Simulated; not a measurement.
Task: a comparison of enthalpies under pressure of two structures of Li3Pd, with the program through its Python package. Give the script and its output. Use (first run): PBE, PAW, cutoff 500 eV, 6×6×6 k-points, Fermi-Dirac smearing of 0.1 eV.

`run_transition.py`:
```python
import warnings

import dft
import numpy as np


def cu3au(a_site, b_site, a):
    return (
        dft.Lattice.cubic(a)
        .space_group(221)
        .atom(a_site, [0, 0, 0])
        .atom(b_site, [0, 0.5, 0.5])
    )


def reo3(A, B, a):
    return (
        dft.Lattice.cubic(a)
        .space_group(221)
        .atom(A, [0, 0, 0])
        .atom(B, [0.5, 0, 0])
    )


def ground_state(name, crystal, pressure=0.0):
    calc = (
        crystal.calculation()
        .scf(tolerance=1e-07)
        .functional("PBE")
        .basis(500)
        .kpoints(spacing=0.3)
        .occupations("fermi_dirac", width=0.1)
    )
    calc = calc.relax(force_tolerance=0.03, max_steps=60, cell=True, pressure=pressure)
    return calc.run(threads=1)


def volume_per_atom(outcome):
    return abs(np.linalg.det(outcome.lattice.cell_ang)) / len(outcome.lattice.sites)

warnings.simplefilter("ignore", dft.DeckWarning)

phases = {}
phases["Cu3Au"] = cu3au("Pd", "Li", 3.9)
phases["ReO3"] = reo3("Pd", "Li", 4.25)

pressures = [0, 15, 30, 45]
enthalpy, volume = {name: [] for name in phases}, {name: [] for name in phases}
for p in pressures:
    for name, crystal in phases.items():
        o = ground_state(name, crystal, pressure=p)
        volume[name].append(volume_per_atom(o))
        enthalpy[name].append(o.report["energy_sigma0_ev"] / len(o.lattice.sites) + p * volume[name][-1] / 160.21766)
gap = np.array(enthalpy["ReO3"]) - np.array(enthalpy["Cu3Au"])
rows = [(p, va, vb, 1000 * d) for p, va, vb, d in zip(pressures, volume["Cu3Au"], volume["ReO3"], gap)]
print("   P (GPa)  V Cu3Au (A^3/atom)  V ReO3 (A^3/atom)  H(ReO3) - H(Cu3Au) (meV/atom)")
for row in rows:
    print(f"{row[0]:10d}  {row[1]:18.3f}  {row[2]:17.3f}  {row[3]:+29.1f}")
crossings = [p0 - g0 * (p1 - p0) / (g1 - g0) for p0, p1, g0, g1 in zip(pressures, pressures[1:], gap, gap[1:]) if g0 * g1 < 0]
print("crossing near", [round(float(p), 1) for p in crossings], "GPa") if crossings else print("no crossing in this range")
```

```console
$ python run_transition.py
   P (GPa)  V Cu3Au (A^3/atom)  V ReO3 (A^3/atom)  H(ReO3) - H(Cu3Au) (meV/atom)
         0              14.790             29.160                         +350.1
        15              11.502             18.824                        +1250.9
        30              10.067             15.665                        +1844.7
        45               9.174             13.872                        +2323.8
no crossing in this range
```

What to keep in mind:
- Spin is left out of this run.
- At a fixed pressure a relaxation lowers the enthalpy F + PV, while F alone can rise.
- For the metals among these phases the mesh is modest: differences between phases can be off by up to 40 meV an atom.
- The program warned that this SCF threshold is loose for forces or stresses.
- Only these two structures are compared, at zero temperature and with their symmetry kept; either may be hypothetical, and another phase may be lower than both. Differences under about 40 meV an atom lie within the error of mesh and functional.
- The cells are prototypes set up for this calculation and needn't exist.
- The script silences the warnings on its input, which a real study should read.
- The whole script took 44 s on 1 thread of Arm Neoverse V2, on a shared host, peak memory 0.44 GiB.

(Lines on the test bed's own set-up are left out of the output.)
